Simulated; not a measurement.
# SbRu: a trial structure relaxed, part 2 of 3

Aim: relax SbRu from this start, AuCd (B19) type (Pmma, No. 51), and see where it ends.

DFT PBE, scalar-relativistic, plane waves, PAW. The steps go on from the part before.

### Step 3. Rough relaxation on the coarse mesh

input.yaml reads:

```yaml
crystal:
  lattice:
    - [4.7584735844, 0.0, 0.0]
    - [0.0, 3.148989872, 0.0]
    - [0.0, 0.0, 4.8584415169]
  atoms:
    - { symbol: Sb, position: [0.75, 0.0, 0.687] }
    - { symbol: Sb, position: [0.25, 0.0, 0.313] }
    - { symbol: Ru, position: [0.75, 0.5, 0.188] }
    - { symbol: Ru, position: [0.25, 0.5, 0.812] }
basis:
  ecutwfc: 420
kpoints:
  mp_grid: { grid: [4, 6, 4] }
hamiltonian:
  xc: pbe
scf:
  occupations: { method: gaussian, width: 0.1 }
  lower_state_search: "off"
output:
  forces: true
  stress: true
  eigenvalues: true
relax:
  adjacent_minimum: "off"
  f_tol: 0.04
  max_steps: 70
  cell: { stress_tol: 0.4 }
```

On the command line:

```console
> dft run input.yaml --threads 1 --pin off --max-ram 2560MiB --backend cpu --events-out ev --progress --plain --runs-dir out
```

Standard output:

```text
Warning: RAYON_NUM_THREADS=1 ignored (pool sized by the plan → 1); use --threads N
Engine: dft, aarch64-unknown-linux-gnu
Pseudopotentials: kind: paw
Pseudopotential: Sb, paw, valence charge 15, recommended cutoff 420 eV (normal), Sb.paw
Pseudopotential: Ru, paw, valence charge 16, recommended cutoff 420 eV (normal), Ru.paw
Functional definition: PBE
  parameter kappa = 0.804
  parameter beta = 0.06672455060314922
  exchange = pbe_x(kappa = kappa, mu = beta*pi^2/3)
  correlation = pbe_c(beta = beta)
Crystal: 4 atoms, lattice volume = 72.801 Å³
Basis set: ecut = 420 eV, 1437 PW (Γ), exchange–correlation on 64×48×72 points (8 copies of the dense FFT grid, shifted against one another)
Bands: 38, of which v1, the nominal top of the filled ones, is band 31 counted from 1 (30 counted from 0)
Symmetry: 8 space group operations
Space group: Pmma (ITA 51), of the structure as read, at distance tolerance 4.2e-5 Å
k-points: 36 of 96
Non-local potential: Sb, projectors of the file, l = 0: 2, l = 1: 2, l = 2: 2, l = 3: 2
Non-local potential: Ru, projectors of the file, l = 0: 3, l = 1: 2, l = 2: 2, l = 3: 1
PAW form: soft (Blöchl's): semilocal exchange-correlation on the pseudo side does not see the compensation charge
PAW one-centre angular grid: Sb, 590 points (default); XC on 64 Gauss nodes
PAW one-centre angular grid: Ru, 590 points (default); XC on 64 Gauss nodes
Initial density: superposition of atomic densities (neutral atoms: chi_scale 0, normalization atom), corrected by the library's trained network
Initial wavefunctions: pseudopotential atomic-orbital guess
Functional: x = pbe(κ = 0.804, μ = 0.2195149727645171), c = pbe(β = 0.06672455060314922)
SCF iter   1: F=—  HF=-24725.021133 eV  |F-HF|=—  |Δ(HF+E_count)|=         —  Δρ=8.92e-3  dr2=8.96e-2  ethr=1.77e-3  ⟨swp⟩=6.1  Hψ=5358  notcnv=0  defer=3
preconditioner: auto → Kerker (q_TF=auto, 2.656 Å⁻¹)  [metal: Δε(μ)=0.025 eV  Ē_g=6.828 eV  σ=0.100 eV  W_gap=0.14  n_scr=22 (ndim 8)  ℏωp=22.2 eV  f_vac=0.000  D(μ)=4.16/eV (n_scr^D=38)]
SCF iter   2: F=—  HF=-24725.013196 eV  |F-HF|=—  |Δ(HF+E_count)|=   7.94e-3  Δρ=4.61e-3  dr2=2.50e-2  ethr=1.45e-4  ⟨swp⟩=1.1  Hψ=1670  notcnv=0  defer=3
SCF iter   3: F=—  HF=-24725.010193 eV  |F-HF|=—  |Δ(HF+E_count)|=   3.00e-3  Δρ=7.41e-4  dr2=6.34e-4  ethr=4.04e-5  ⟨swp⟩=1.9  Hψ=1471  notcnv=0  defer=3
SCF iter   4: F=—  HF=-24725.010080 eV  |F-HF|=—  |Δ(HF+E_count)|=   1.13e-4  Δρ=1.39e-4  dr2=1.18e-5  ethr=1.02e-6  ⟨swp⟩=2.4  Hψ=2177  notcnv=0  defer=3
SCF iter   5: F=—  HF=-24725.010074 eV  |F-HF|=—  |Δ(HF+E_count)|=   5.91e-6  Δρ=5.49e-5  dr2=2.38e-6  ethr=1.91e-8  ⟨swp⟩=2.0  Hψ=2200  notcnv=0  defer=3
SCF iter   6: F=-24725.010073 eV  HF=-24725.010073 eV  |F-HF|=2.10e-8  |Δ(HF+E_count)|=   3.48e-7  Δρ=1.17e-5  dr2=9.11e-8  ethr=1.61e-10  ⟨swp⟩=7.7  Hψ=6805  notcnv=0
SCF 1 converged in 6 iterations: F = -24725.010073 eV  dr2 = 9.11e-8
relax step   1: F+E_penalty+E_count = -24725.01007325 eV  Δ(F+E_penalty+E_count) = +0.000e0 eV  max|allowed force component| = 1.784e0 eV/Å  Δτ_max = 0.0000 Å  P = -3.652 GPa  Ω = 72.801 Å³  (6 SCF iters, dr2 threshold 1.00e-7 eV, accepted)
Crystal: 4 atoms, lattice volume = 70.680 Å³
Basis set: ecut = 420 eV, 1403 PW (Γ), exchange–correlation on 64×48×72 points (8 copies of the dense FFT grid, shifted against one another)
Initial density: handed on by an earlier stage of this run
Initial wavefunctions: those handed on with the density
iter 1 solved again at ethr=2.30e-4 eV; its pass at ethr=3.10e-3 eV (dr2=1.42e-1 eV) is discarded
SCF iter   1: F=—  HF=-24725.571206 eV  |F-HF|=—  |Δ(HF+E_count)|=         —  Δρ=1.59e-2  dr2=1.43e-1  ethr=2.30e-4  ⟨swp⟩=1.0  Hψ=7423  notcnv=0
preconditioner: auto → Kerker (q_TF=auto, 2.669 Å⁻¹)  [metal: Δε(μ)=0.021 eV  Ē_g=18.205 eV  σ=0.100 eV  W_gap=0.12  n_scr=22 (ndim 8)  ℏωp=30.0 eV  f_vac=0.000  D(μ)=4.31/eV (n_scr^D=42)]
SCF iter   2: F=—  HF=-24725.542617 eV  |F-HF|=—  |Δ(HF+E_count)|=   2.86e-2  Δρ=8.81e-3  dr2=4.66e-2  ethr=2.30e-4  ⟨swp⟩=1.0  Hψ=1368  notcnv=0
SCF iter   3: F=—  HF=-24725.531586 eV  |F-HF|=—  |Δ(HF+E_count)|=   1.10e-2  Δρ=1.45e-3  dr2=7.20e-4  ethr=7.52e-5  ⟨swp⟩=2.0  Hψ=1880  notcnv=0
SCF iter   4: F=—  HF=-24725.531611 eV  |F-HF|=—  |Δ(HF+E_count)|=   2.44e-5  Δρ=2.87e-4  dr2=4.74e-5  ethr=1.16e-6  ⟨swp⟩=2.4  Hψ=2320  notcnv=0
SCF iter   5: F=—  HF=-24725.531615 eV  |F-HF|=—  |Δ(HF+E_count)|=   3.98e-6  Δρ=1.06e-4  dr2=4.57e-6  ethr=7.65e-8  ⟨swp⟩=2.1  Hψ=1985  notcnv=0
SCF iter   6: F=—  HF=-24725.531615 eV  |F-HF|=—  |Δ(HF+E_count)|=   4.55e-7  Δρ=2.68e-5  dr2=5.27e-7  ethr=7.37e-9  ⟨swp⟩=2.4  Hψ=2373  notcnv=0
SCF iter   7: F=-24725.531615 eV  HF=-24725.531615 eV  |F-HF|=2.79e-8  |Δ(HF+E_count)|=   6.97e-8  Δρ=7.31e-6  dr2=4.40e-8  ethr=6.45e-10  ⟨swp⟩=5.0  Hψ=4918  notcnv=0
SCF 2 converged in 7 iterations: F = -24725.531615 eV  dr2 = 4.40e-8
relax step   2: F+E_penalty+E_count = -24725.53161486 eV  Δ(F+E_penalty+E_count) = -5.215e-1 eV  max|allowed force component| = 3.544e-1 eV/Å  Δτ_max = 0.1978 Å  P = -0.407 GPa  Ω = 70.680 Å³  energy of the carried Pulay correction = +8.398e-4 eV  (7 SCF iters, dr2 threshold 4.00e-7 eV, accepted)
Crystal: 4 atoms, lattice volume = 70.316 Å³
Basis set: ecut = 420 eV, 1395 PW (Γ), exchange–correlation on 64×48×72 points (8 copies of the dense FFT grid, shifted against one another)
iter 1 solved again at ethr=3.70e-5 eV; its pass at ethr=3.10e-3 eV (dr2=2.29e-2 eV) is discarded
SCF iter   1: F=—  HF=-24725.594016 eV  |F-HF|=—  |Δ(HF+E_count)|=         —  Δρ=7.81e-3  dr2=2.38e-2  ethr=3.70e-5  ⟨swp⟩=1.8  Hψ=6566  notcnv=0
preconditioner: auto → Kerker (q_TF=auto, 2.672 Å⁻¹)  [metal: Δε(μ)=0.031 eV  Ē_g=18.210 eV  σ=0.100 eV  W_gap=0.17  n_scr=20 (ndim 8)  ℏωp=30.0 eV  f_vac=0.000  D(μ)=6.11/eV (n_scr^D=68)]
SCF iter   2: F=—  HF=-24725.588934 eV  |F-HF|=—  |Δ(HF+E_count)|=   5.08e-3  Δρ=4.30e-3  dr2=8.19e-3  ethr=3.70e-5  ⟨swp⟩=1.0  Hψ=1368  notcnv=0
SCF iter   3: F=—  HF=-24725.586724 eV  |F-HF|=—  |Δ(HF+E_count)|=   2.21e-3  Δρ=7.41e-4  dr2=3.28e-4  ethr=1.32e-5  ⟨swp⟩=2.1  Hψ=1862  notcnv=0
SCF iter   4: F=—  HF=-24725.586697 eV  |F-HF|=—  |Δ(HF+E_count)|=   2.74e-5  Δρ=1.74e-4  dr2=2.74e-5  ethr=5.28e-7  ⟨swp⟩=2.8  Hψ=2523  notcnv=0
SCF iter   5: F=—  HF=-24725.586692 eV  |F-HF|=—  |Δ(HF+E_count)|=   5.10e-6  Δρ=6.24e-5  dr2=2.82e-6  ethr=4.41e-8  ⟨swp⟩=2.2  Hψ=2089  notcnv=0
SCF iter   6: F=-24725.586691 eV  HF=-24725.586691 eV  |F-HF|=1.51e-7  |Δ(HF+E_count)|=   5.98e-7  Δρ=1.92e-5  dr2=2.65e-7  ethr=6.45e-10  ⟨swp⟩=6.5  Hψ=6122  notcnv=0
SCF 3 converged in 6 iterations: F = -24725.586691 eV  dr2 = 2.65e-7
relax step   3: F+E_penalty+E_count = -24725.58669106 eV  Δ(F+E_penalty+E_count) = -5.508e-2 eV  max|allowed force component| = 1.039e-1 eV/Å  Δτ_max = 0.0701 Å  P = +0.684 GPa  Ω = 70.316 Å³  energy of the carried Pulay correction = +9.861e-4 eV  (6 SCF iters, dr2 threshold 4.00e-7 eV, accepted)
Crystal: 4 atoms, lattice volume = 70.742 Å³
Basis set: ecut = 420 eV, 1411 PW (Γ), exchange–correlation on 64×48×72 points (8 copies of the dense FFT grid, shifted against one another)
iter 1 solved again at ethr=2.99e-5 eV; its pass at ethr=3.10e-3 eV (dr2=1.85e-2 eV) is discarded
SCF iter   1: F=—  HF=-24725.584620 eV  |F-HF|=—  |Δ(HF+E_count)|=         —  Δρ=6.12e-3  dr2=1.84e-2  ethr=2.99e-5  ⟨swp⟩=1.4  Hψ=6433  notcnv=0
preconditioner: auto → Kerker (q_TF=auto, 2.669 Å⁻¹)  [metal: Δε(μ)=0.011 eV  Ē_g=18.167 eV  σ=0.100 eV  W_gap=0.06  n_scr=20 (ndim 8)  ℏωp=29.9 eV  f_vac=0.000  D(μ)=6.29/eV (n_scr^D=72)]
SCF iter   2: F=—  HF=-24725.581411 eV  |F-HF|=—  |Δ(HF+E_count)|=   3.21e-3  Δρ=3.37e-3  dr2=8.04e-3  ethr=2.97e-5  ⟨swp⟩=1.0  Hψ=1368  notcnv=0
SCF iter   3: F=—  HF=-24725.579431 eV  |F-HF|=—  |Δ(HF+E_count)|=   1.98e-3  Δρ=6.45e-4  dr2=6.67e-4  ethr=1.30e-5  ⟨swp⟩=2.1  Hψ=1804  notcnv=0
SCF iter   4: F=—  HF=-24725.579269 eV  |F-HF|=—  |Δ(HF+E_count)|=   1.62e-4  Δρ=1.94e-4  dr2=1.34e-5  ethr=1.08e-6  ⟨swp⟩=2.0  Hψ=2152  notcnv=0
SCF iter   5: F=—  HF=-24725.579290 eV  |F-HF|=—  |Δ(HF+E_count)|=   2.04e-5  Δρ=4.56e-5  dr2=1.75e-6  ethr=2.16e-8  ⟨swp⟩=2.1  Hψ=2240  notcnv=0
SCF iter   6: F=-24725.579289 eV  HF=-24725.579289 eV  |F-HF|=2.84e-8  |Δ(HF+E_count)|=   3.81e-7  Δρ=1.46e-5  dr2=1.11e-7  ethr=6.45e-10  ⟨swp⟩=6.6  Hψ=6083  notcnv=0
SCF 4 converged in 6 iterations: F = -24725.579289 eV  dr2 = 1.11e-7
relax step   4: F+E_penalty+E_count = -24725.57928916 eV  Δ(F+E_penalty+E_count) = +7.402e-3 eV  max|allowed force component| = 1.410e-1 eV/Å  Δτ_max = 0.0629 Å  P = -0.861 GPa  Ω = 70.742 Å³  energy of the carried Pulay correction = +8.146e-4 eV  (6 SCF iters, dr2 threshold 4.00e-7 eV, rejected (line search))
Crystal: 4 atoms, lattice volume = 70.540 Å³
iter 1 solved again at ethr=1.40e-5 eV; its pass at ethr=3.10e-3 eV (dr2=8.69e-3 eV) is discarded
SCF iter   1: F=—  HF=-24725.591308 eV  |F-HF|=—  |Δ(HF+E_count)|=         —  Δρ=4.39e-3  dr2=8.45e-3  ethr=1.40e-5  ⟨swp⟩=1.1  Hψ=6326  notcnv=0
preconditioner: auto → Kerker (q_TF=auto, 2.670 Å⁻¹)  [metal: Δε(μ)=0.041 eV  Ē_g=18.197 eV  σ=0.100 eV  W_gap=0.23  n_scr=20 (ndim 8)  ℏωp=30.0 eV  f_vac=0.000  D(μ)=6.41/eV (n_scr^D=72)]
SCF iter   2: F=—  HF=-24725.589811 eV  |F-HF|=—  |Δ(HF+E_count)|=   1.50e-3  Δρ=2.39e-3  dr2=3.40e-3  ethr=1.36e-5  ⟨swp⟩=1.0  Hψ=1368  notcnv=0
SCF iter   3: F=—  HF=-24725.588957 eV  |F-HF|=—  |Δ(HF+E_count)|=   8.54e-4  Δρ=4.30e-4  dr2=2.97e-4  ethr=5.48e-6  ⟨swp⟩=2.3  Hψ=1974  notcnv=0
SCF iter   4: F=—  HF=-24725.588885 eV  |F-HF|=—  |Δ(HF+E_count)|=   7.21e-5  Δρ=1.16e-4  dr2=6.34e-6  ethr=4.79e-7  ⟨swp⟩=2.0  Hψ=2064  notcnv=0
SCF iter   5: F=—  HF=-24725.588910 eV  |F-HF|=—  |Δ(HF+E_count)|=   2.58e-5  Δρ=2.82e-5  dr2=7.23e-7  ethr=1.02e-8  ⟨swp⟩=2.0  Hψ=2124  notcnv=0
SCF iter   6: F=—  HF=-24725.588910 eV  |F-HF|=—  |Δ(HF+E_count)|=   5.82e-7  Δρ=8.35e-6  dr2=3.16e-8  ethr=1.17e-9  ⟨swp⟩=2.5  Hψ=2182  notcnv=0
SCF iter   7: F=—  HF=-24725.588910 eV  |F-HF|=—  |Δ(HF+E_count)|=  8.51e-10  Δρ=2.60e-6  dr2=3.75e-9  ethr=5.10e-11  ⟨swp⟩=2.9  Hψ=2765  notcnv=0
SCF iter   8: F=-24725.588910 eV  HF=-24725.588910 eV  |F-HF|=1.02e-10  |Δ(HF+E_count)|=  3.49e-10  Δρ=6.33e-7  dr2=1.95e-10  ethr=4.13e-12  ⟨swp⟩=4.1  Hψ=4915  notcnv=0
SCF 5 converged in 8 iterations: F = -24725.588910 eV  dr2 = 1.95e-10
relax step   5: F+E_penalty+E_count = -24725.58890990 eV  Δ(F+E_penalty+E_count) = -2.219e-3 eV  max|allowed force component| = 4.560e-3 eV/Å  Δτ_max = 0.0223 Å  P = -0.085 GPa  Ω = 70.540 Å³  energy of the carried Pulay correction = +8.961e-4 eV  (8 SCF iters, accepted)
Basis set: ecut = 420 eV, 1403 PW (Γ), exchange–correlation on 64×48×64 points (8 copies of the dense FFT grid, shifted against one another)
Initial wavefunctions: pseudopotential atomic-orbital guess (no wavefunctions were taken with the density)
iter 1 solved again at ethr=2.45e-8 eV; its pass at ethr=3.10e-3 eV (dr2=1.52e-5 eV) is discarded
SCF iter   1: F=—  HF=-24725.587915 eV  |F-HF|=—  |Δ(HF+E_count)|=         —  Δρ=7.66e-5  dr2=6.38e-7  ethr=2.45e-8  ⟨swp⟩=3.6  Hψ=9293  notcnv=0
preconditioner: auto → Kerker (q_TF=auto, 2.670 Å⁻¹)  [metal: Δε(μ)=0.035 eV  Ē_g=18.191 eV  σ=0.100 eV  W_gap=0.19  n_scr=20 (ndim 8)  ℏωp=30.0 eV  f_vac=0.000  D(μ)=6.42/eV (n_scr^D=72)]
SCF iter   2: F=—  HF=-24725.587944 eV  |F-HF|=—  |Δ(HF+E_count)|=   2.82e-5  Δρ=3.84e-5  dr2=1.40e-7  ethr=1.03e-9  ⟨swp⟩=2.1  Hψ=2492  notcnv=0
SCF iter   3: F=—  HF=-24725.587944 eV  |F-HF|=—  |Δ(HF+E_count)|=   1.87e-7  Δρ=4.88e-6  dr2=5.33e-9  ethr=2.26e-10  ⟨swp⟩=2.0  Hψ=2490  notcnv=0
iter 4 did not close the SCF: its close was put off for the readings that it lacked (scf_convergence_deferred on its scf_iter line)
SCF iter   4: F=-24725.587944 eV  HF=-24725.587944 eV  |F-HF|=4.00e-11  |Δ(HF+E_count)|=   3.60e-9  Δρ=4.70e-7  dr2=1.10e-10  ethr=8.60e-12  ⟨swp⟩=2.0  Hψ=1744  notcnv=0
iter 5 did not close the SCF: its close was put off for the readings that it lacked (scf_convergence_deferred on its scf_iter line)
SCF iter   5: F=-24725.587944 eV  HF=-24725.587944 eV  |F-HF|=1.09e-11  |Δ(HF+E_count)|=  2.55e-11  Δρ=1.44e-7  dr2=1.94e-11  ethr=1.00e-12  ⟨swp⟩=1.0  Hψ=1368  notcnv=0
iter 6 did not close the SCF: its close was put off for the readings that it lacked (scf_convergence_deferred on its scf_iter line)
SCF iter   6: F=-24725.587944 eV  HF=-24725.587944 eV  |F-HF|=3.64e-12  |Δ(HF+E_count)|=  3.64e-12  Δρ=3.25e-8  dr2=4.53e-13  ethr=1.00e-12  ⟨swp⟩=1.0  Hψ=1368  notcnv=0
iter 7 did not close the SCF: its close was put off for the readings that it lacked (scf_convergence_deferred on its scf_iter line)
SCF iter   7: F=-24725.587944 eV  HF=-24725.587944 eV  |F-HF|=3.64e-12  |Δ(HF+E_count)|=  3.64e-12  Δρ=1.01e-8  dr2=5.52e-14  ethr=1.00e-12  ⟨swp⟩=1.0  Hψ=1368  notcnv=0
SCF iter   8: F=-24725.587944 eV  HF=-24725.587944 eV  |F-HF|=3.64e-12  |Δ(HF+E_count)|=  7.28e-12  Δρ=2.26e-9  dr2=4.01e-15  ethr=1.00e-12  ⟨swp⟩=2.0  Hψ=3179  notcnv=0
SCF 6 converged in 8 iterations: F = -24725.587944 eV  dr2 = 4.01e-15
relax step   6: F+E_penalty+E_count = -24725.58794376 eV  Δ(F+E_penalty+E_count) = +9.661e-4 eV  max|allowed force component| = 4.648e-3 eV/Å  Δτ_max = 0.0000 Å  P = -0.071 GPa  Ω = 70.540 Å³  stress off target by 2.08e-1 GPa  SCF on the basis re-selected at this cell (its energy is not comparable with the rows above)  (8 SCF iters)
basis re-selected at this cell: Δ(F+E_penalty+E_count) = +9.661e-4 eV, ΔP = +0.014 GPa vs the last step (what re-selecting the basis moved, of the pressure what is left beyond the Pulay correction that the steps carried, after the strain that the cell walked since its last selection, with what the two solves' SCF thresholds leave and, on support functions, any second-order correction that the steps lacked; it is no measure of the basis error at this ecutwfc). The dense FFT grid was sized anew with the basis: this SCF ran on 32×24×32 points, the steps before it on 32×24×36, so part of this shift can come from that change (see relax.cell in the input reference). This SCF's stress stands 2.08e-1 GPa from its target on what of the cell is left free (relax.cell.stress_tol is 4.00e-1 GPa) and its largest allowed force component is 4.65e-3 eV/Å (relax.f_tol is 4.00e-2 eV/Å): within both
SCF converged after 8 iterations
Free energy (F): -24725.587944 eV
Harris-Foulkes:  -24725.587944 eV  (|F-HF|=3.64e-12)
Internal energy: -24725.555845 eV  (E = F + TS)
E sigma→0 (E₀):  -24725.571894 eV
Entropy (-TS):   -0.032099 eV (-8.025 meV/atom)
Fermi energy:    18.562874 eV
--- Per-component energies (eV) ---
  E_band       = -346.150883
  E_kinetic    = 1452.381338
  E_local      = -5278.029583  (includes V_loc(G=0)·N_el)
  E_nonlocal   = 1421.184220
  E_hartree    = 2087.761510
  E_xc         = -659.552792
  E_vxc        = -673.278553  (∫ρ·V_xc dr)
  E_paw        = -16079.666885  (= ΣΔE_a)
  E_vpaw       = -1443.930959  (= ΣTr[D̂ρ^β])
  E_aug_tail   = -0.000366  (compensation charges beyond the density's cutoff)
  E_ewald      = -7669.633288
  E_smearing   = -0.032099  (= −TS)
  E_closure    = 0.000000  (closes the sum)
  Σ components = -24725.587944   (vs F -24725.587944, Δ=0.00e0)
--- Forces (eV/Å), atoms counted from 1 ---
  atom   1  Sb    -0.00000000     0.00000000    -0.00464776
  atom   2  Sb     0.00000000     0.00000000     0.00464776
  atom   3  Ru     0.00000000     0.00000000    -0.00286652
  atom   4  Ru    -0.00000000     0.00000000     0.00286652
  max |Σ_I F_I| component: 0.00e0 eV/Å
--- Stress (GPa, compression-positive) ---
       -0.208451       0.000000      -0.000000
        0.000000       0.052358       0.000000
       -0.000000       0.000000      -0.056995
  P = ⅓ Tr σ = -0.0710 GPa (-0.710 kbar)
--- Band table (eV; the first three rows and the last of 36) ---
  k-point 0: bands = ["-53.9009", "-53.8917", "-23.9795", "-23.9517", "-23.9464", "-23.9386", "-23.9064", "-23.8821", "-11.0350", "-10.9918", "-10.9760", "-10.9448", "-10.9323", "-10.9227", "-10.9099", "-10.9007", "-10.8932", "-10.8472", "5.2534", "8.4083", "13.4902", "13.7383", "14.9992", "15.0454", "15.0701", "16.8680", "16.9192", "17.5453", "17.6362", "17.6646", "17.8294", "18.8202", "19.3149", "19.6740", "20.2558", "20.9356", "23.2683", "24.3580"]
  k-point 1: bands = ["-53.9002", "-53.8923", "-23.9740", "-23.9509", "-23.9406", "-23.9399", "-23.9120", "-23.8901", "-11.0284", "-10.9975", "-10.9576", "-10.9354", "-10.9272", "-10.9195", "-10.9112", "-10.9038", "-10.8984", "-10.8656", "5.6669", "7.9696", "12.9900", "13.8939", "14.8339", "14.8350", "15.5921", "16.3464", "16.7527", "16.9461", "17.1118", "17.5666", "17.8830", "18.9912", "19.5121", "19.8394", "21.3476", "21.7388", "23.5860", "26.3548"]
  k-point 2: bands = ["-53.8995", "-53.8930", "-23.9674", "-23.9499", "-23.9414", "-23.9319", "-23.9187", "-23.9010", "-11.0155", "-11.0095", "-10.9212", "-10.9188", "-10.9182", "-10.9160", "-10.9134", "-10.9112", "-10.9099", "-10.9021", "6.7201", "6.8152", "13.4024", "13.8822", "14.1814", "14.4951", "15.6558", "15.8785", "16.6681", "16.6793", "17.0611", "17.4320", "17.9401", "19.0668", "19.3471", "19.9361", "22.9401", "23.2226", "24.3065", "25.4820"]
  k-point 35: bands = ["-53.8894", "-53.8894", "-24.0518", "-24.0518", "-23.9617", "-23.9617", "-23.8751", "-23.8751", "-10.9757", "-10.9757", "-10.9448", "-10.9448", "-10.9335", "-10.9335", "-10.9145", "-10.9145", "-10.8513", "-10.8513", "8.8776", "8.8776", "13.5158", "13.5158", "13.9665", "13.9665", "15.2844", "15.2844", "16.5938", "16.5938", "16.6922", "16.6922", "18.5956", "18.5956", "19.0062", "19.0062", "21.3494", "21.3494", "22.4030", "22.4030"]
--- Relaxed structure (5 steps of the walk, 4 accepted, 1 SCFs on fresh bases) ---
  F+E_penalty+E_count = -24725.58794376 eV   max|allowed force component| = 4.648e-3 eV/Å   (the final SCF, on the basis selected at the relaxed cell)
  cell:  # Å, volume = 70.5396 Å³
    - [4.6636032366357165, 0.0, 0.0]
    - [0.0, 3.172339674986014, 0.0]
    - [0.0, 0.0, 4.76795105977399]
  atoms:
    - { symbol: Sb, position: [0.75, 0.0, 0.7421329522288024] }
    - { symbol: Sb, position: [0.25, 0.0, 0.2578670477711978] }
    - { symbol: Ru, position: [0.75, 0.5, 0.2209521394169699] }
    - { symbol: Ru, position: [0.25, 0.5, 0.7790478605830302] }
```

Run time: 35 s. Hardware: 1 thread of Arm Neoverse V1, shared host; peak memory 0.39 GiB.

The steps of the relaxation:

```
step  energy from step 1 (eV/cell)  largest force component (eV/Å)  pressure (GPa)  volume (Å³)
   1                        0.0000                          1.7842           -3.65        72.80
   2                       -0.5215                          0.3544           -0.41        70.68
   3                       -0.5766                          0.1039            0.68        70.32
   4                       -0.5692                          0.1410           -0.86        70.74
   5                       -0.5788                          0.0046           -0.08        70.54
   6                       -0.5779                          0.0046           -0.07        70.54
```

Step 1 is the start. Step 6 repeats the geometry before it on a plane-wave basis chosen anew for that cell, so its energy need not be comparable with the rows above. Step 4 was tried and not accepted.

|  | before | after | change |
| --- | --- | --- | --- |
| a (Å) | 4.758 | 4.664 | -2.0 % |
| b (Å) | 3.149 | 3.172 | +0.7 % |
| c (Å) | 4.858 | 4.768 | -1.9 % |
| volume (Å³/atom) | 18.20 | 17.63 | -3.1 % |
| shortest distance (Å) | 2.891 | 2.780 | -3.8 % |
| space group (0.01 Å) | Pmma | Pmma | same |

The run keeps the 8 symmetry operations of the start, so it could not have lowered the symmetry.

(Continued in part 3 of 3.)
